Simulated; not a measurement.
# MgAu: the cost of one run

Computed with an electronic-structure code (DFT PBE, scalar-relativistic, plane waves, PAW, unless a step's input says otherwise).

1 further run of the same task is left out (set aside as unsound or not needed).

## Step 1: The starting structure

The structure is cubic, space group Pm-3m (No. 221). Conventional cell: a = 3.259 Å, b = 3.259 Å, c = 3.259 Å, α = 90.00°, β = 90.00°, γ = 90.00°. Mg (site symmetry m-3m) is surrounded by 8 Au at 2.82 Å. Au (site symmetry m-3m) has 8 Mg at 2.82 Å as nearest neighbours.

Structure file:

```xyz
2
Lattice="3.2590 0.0000 0.0000 0.0000 3.2590 0.0000 0.0000 0.0000 3.2590" Properties=species:S:1:pos:R:3 pbc="T T T"
Mg    1.6295    1.6295    1.6295
Au    0.0000    0.0000    0.0000
```

The structure comes from the Crystallography Open Database.

## Step 2: Random moves and strain, cell strained

The change: strain xx, yy, zz, yz, xz, xy = +2.8, +3.4, +2.0, +1.0, +0.3, +0.3 %; atoms moved by 0.10 Å root mean square, at most 0.10 Å.

The input, input.yaml:

```yaml
crystal:
  lattice:
    - [3.34875286, 0.01020067, 0.01065693]
    - [0.01020067, 3.37026226, 0.03259]
    - [0.01065693, 0.03259, 3.3232023]
  atoms:
    - { symbol: Mg, position: [0.4950138079, 0.5302638846, 0.5008683645] }
    - { symbol: Au, position: [0.0049861921, -0.0302638846, -0.0008683645] }
basis:
  ecutwfc: 420
kpoints:
  mp_grid: { grid: [12, 12, 12] }
hamiltonian:
  xc: pbe
scf:
  occupations: { method: gaussian, width: 0.1 }
output:
  forces: true
  stress: true
  eigenvalues: true
```

What time and memory should one allow on 1 thread of an Arm CPU, shared host?

About 50 s, with a peak of 0.8 GiB.
